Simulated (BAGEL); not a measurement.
**CH3BBrF (SMILES CB(F)Br) at RI-MP2/6-31G(d) (density fitting with qzvpp-jkfit, spherical functions)**

Aim: the energy change on altering one bond length of CH3BBrF at RI-MP2/6-31G* (density fitting with qzvpp-jkfit, spherical functions), from 2 runs. 

The calculation is run with BAGEL 1.2.2.

6 further runs of the same task are left out: 4 that didn't finish, 2 set aside as unsound or not needed. Runs told in other sessions of the task aren't counted.

## Step 1: The structure to begin with

CH3BBrF has 7 atoms, charge 0, and is taken as a singlet. As SMILES, `CB(F)Br`. The shape is that of a PBE0-D4/def2-TZVP optimisation.

Bond lengths: C1–B2 1.552 Å, B2–F3 1.318 Å, B2–Br4 1.925 Å, C1–H5 1.088 Å, C1–H6 1.096 Å, C1–H7 1.095 Å. Angles: C1–B2–F3 120.7°, C1–B2–Br4 123.2°, F3–B2–Br4 116.1°, B2–C1–H5 113.9°, B2–C1–H6 109.2°, B2–C1–H7 109.4°, H5–C1–H6 108.9°, H5–C1–H7 109.1°, H6–C1–H7 106.0°.

## Step 2: The energy at RI-MP2/6-31G(d) (density fitting with qzvpp-jkfit, spherical functions)

input.json

```json
{ "bagel" : [

{
  "title" : "molecule",
  "basis" : "6-31gs.json",
  "df_basis" : "qzvpp-jkfit",
  "angstrom" : true,
  "geometry" : [
    { "atom" : "C", "xyz" : [   -0.030200,    0.733400,   -0.071900 ] },
    { "atom" : "B", "xyz" : [    0.132700,   -0.795400,    0.136500 ] },
    { "atom" : "F", "xyz" : [    1.023100,   -1.268700,    0.985300 ] },
    { "atom" : "Br", "xyz" : [   -0.923700,   -2.104500,   -0.798900 ] },
    { "atom" : "H", "xyz" : [   -0.783100,    0.999600,   -0.810600 ] },
    { "atom" : "H", "xyz" : [   -0.288900,    1.202500,    0.883700 ] },
    { "atom" : "H", "xyz" : [    0.931400,    1.165100,   -0.369800 ] }
  ]
},
{
  "title" : "hf"
},
{
  "title" : "mp2",
  "ncore" : 12
}

]}
```

The basis set 6-31G* is read from a file made from the Basis Set Exchange's data (not shown).

The run is started by

```bash
$ BAGEL_NUM_THREADS=1 BAGEL input.json > input.out
```

The program printed:

```text
* using 1 threads per process

  ===============================================================
  ===============================================================

  *** Geometry ***

  { "atom" : "C", "xyz" : [     -0.057070,      1.385925,     -0.135871 ] },
  { "atom" : "B", "xyz" : [      0.250767,     -1.503088,      0.257948 ] },
  { "atom" : "F", "xyz" : [      1.933379,     -2.397496,      1.861947 ] },
  { "atom" : "Br", "xyz" : [     -1.745540,     -3.976929,     -1.509702 ] },
  { "atom" : "H", "xyz" : [     -1.479845,      1.888970,     -1.531812 ] },
  { "atom" : "H", "xyz" : [     -0.545942,      2.272396,      1.669951 ] },
  { "atom" : "H", "xyz" : [      1.760091,      2.201720,     -0.698821 ] },

  Number of auxiliary basis functions:      547

  Since a DF basis is specified, we compute 2- and 3-index integrals:
    o Being stored without compression. Storage requirement is 0.028 GB

  Number of basis functions:       80
  Number of electrons      :       58

    * METHOD: MOLECULE                             0.28

  *** RHF ***

  === Nuclear Repulsion ===
   218.1358070550

      * DIIS with orbital gradients will be used.

  === RHF iteration (6-31gs.json) ===
      0      -2735.81624573          0.01567719           0.08
      1      -2735.91349195          0.00898716           0.08
      2      -2735.94561393          0.00140706           0.08
      3      -2735.94690354          0.00038279           0.08
      4      -2735.94699476          0.00007655           0.08
      5      -2735.94700062          0.00001796           0.08
      6      -2735.94700110          0.00000519           0.08
      7      -2735.94700114          0.00000187           0.08
      8      -2735.94700114          0.00000054           0.08
      9      -2735.94700114          0.00000020           0.08
     10      -2735.94700114          0.00000006           0.08
     11      -2735.94700114          0.00000002           0.08
     12      -2735.94700114          0.00000000           0.08
    * SCF iteration converged.

    * Permanent dipole moment:
           (   -0.052699,    -0.756265,    -0.022746) a.u.

    * METHOD: HF                                   1.26

  *** RHF ***

  === Nuclear Repulsion ===
   218.1358070550

      * DIIS with orbital gradients will be used.

  === RHF iteration (6-31gs.json) ===
      0      -2735.94700114          0.00000000           0.07
    * SCF iteration converged.

    * Permanent dipole moment:
           (   -0.052699,    -0.756265,    -0.022746) a.u.

  === DF-MP2 calculation ===

    * freezing 12 orbitals
    * 3-index integral transformation done
    * assembly done

      MP2 correlation energy:   -0.6249330178      0.04

      MP2 total energy:       -2736.5719341598

    * METHOD: MP2                                  0.20

  ===============================================================
```

Wall time 1.9 s (1 thread of Arm Neoverse V2, shared host).

## Step 3: The distorted shape

mp2.json

```json
{ "bagel" : [

{
  "title" : "molecule",
  "basis" : "6-31gs.json",
  "df_basis" : "qzvpp-jkfit",
  "angstrom" : "true",
  "geometry" : [
    { "atom" : "C", "xyz" : [       0.082723,       0.693474,       0.038893 ] },
    { "atom" : "B", "xyz" : [       0.245623,      -0.835326,       0.247293 ] },
    { "atom" : "F", "xyz" : [       1.136023,      -1.308626,       1.096093 ] },
    { "atom" : "Br", "xyz" : [      -0.810777,      -2.144426,      -0.688107 ] },
    { "atom" : "H", "xyz" : [      -0.783100,       0.999600,      -0.810600 ] },
    { "atom" : "H", "xyz" : [      -0.175977,       1.162574,       0.994493 ] },
    { "atom" : "H", "xyz" : [       1.044323,       1.125174,      -0.259007 ] }
  ]
},

{
  "title" : "hf"
},

{
  "title" : "mp2",
  "ncore" : 12
}

]}
```

The basis set 6-31G* is read from a file made from the Basis Set Exchange's data (not shown).

The run is started by

```bash
$ BAGEL_NUM_THREADS=1 BAGEL mp2.json > mp2.out
```

The program printed:

```text
* using 1 threads per process

  ===============================================================
  ===============================================================

  *** Geometry ***

  { "atom" : "C", "xyz" : [      0.156324,      1.310476,      0.073497 ] },
  { "atom" : "B", "xyz" : [      0.464160,     -1.578537,      0.467316 ] },
  { "atom" : "F", "xyz" : [      2.146772,     -2.472945,      2.071316 ] },
  { "atom" : "Br", "xyz" : [     -1.532146,     -4.052378,     -1.300334 ] },
  { "atom" : "H", "xyz" : [     -1.479845,      1.888970,     -1.531812 ] },
  { "atom" : "H", "xyz" : [     -0.332548,      2.196946,      1.879319 ] },
  { "atom" : "H", "xyz" : [      1.973484,      2.126271,     -0.489452 ] },

  Number of auxiliary basis functions:      547

  Since a DF basis is specified, we compute 2- and 3-index integrals:
    o Being stored without compression. Storage requirement is 0.028 GB

  Number of basis functions:       80
  Number of electrons      :       58

    * METHOD: MOLECULE                             0.28

  *** RHF ***

  === Nuclear Repulsion ===
   217.5170547048

      * DIIS with orbital gradients will be used.

  === RHF iteration (6-31gs.json) ===
      0      -2735.80227588          0.01560360           0.08
      1      -2735.89856419          0.00900136           0.08
      2      -2735.93093385          0.00141210           0.08
      3      -2735.93227592          0.00038082           0.08
      4      -2735.93236610          0.00008073           0.07
      5      -2735.93237288          0.00001942           0.08
      6      -2735.93237348          0.00000510           0.08
      7      -2735.93237352          0.00000168           0.08
      8      -2735.93237353          0.00000055           0.07
      9      -2735.93237353          0.00000020           0.08
     10      -2735.93237353          0.00000006           0.08
     11      -2735.93237353          0.00000002           0.08
     12      -2735.93237353          0.00000001           0.08
    * SCF iteration converged.

    * Permanent dipole moment:
           (   -0.079724,    -0.746107,    -0.049253) a.u.

    * METHOD: HF                                   1.24

  *** RHF ***

  === Nuclear Repulsion ===
   217.5170547048

      * DIIS with orbital gradients will be used.

  === RHF iteration (6-31gs.json) ===
      0      -2735.93237353          0.00000000           0.08
    * SCF iteration converged.

    * Permanent dipole moment:
           (   -0.079724,    -0.746107,    -0.049253) a.u.

  === DF-MP2 calculation ===

    * freezing 12 orbitals
    * 3-index integral transformation done
    * assembly done

      MP2 correlation energy:   -0.6267563594      0.05

      MP2 total energy:       -2736.5591298868

    * METHOD: MP2                                  0.22

  ===============================================================
```

Run time: 1.9 s. Hardware: 1 thread of Arm Neoverse V2, shared host.

## Step 4: What came out

At RI-MP2/6-31G* (density fitting with qzvpp-jkfit, spherical functions), 12 core orbitals frozen:

```
                                                         quantity           value
                                        first shape: total energy  -2736.57193 Eh
        first shape: correlation energy (12 core orbitals frozen)      -624.9 mEh
                                    distorted shape: total energy  -2736.55913 Eh
    distorted shape: correlation energy (12 core orbitals frozen)      -626.8 mEh
energy change with the C1–H5 bond stretched from 1.088 to 1.251 Å        0.348 eV
```

**Reading.** With the C1–H5 bond stretched from 1.088 to 1.251 Å the energy rises by 0.35 eV (8.0 kcal/mol). The first shape isn't relaxed at this level, so the change isn't measured from a minimum.
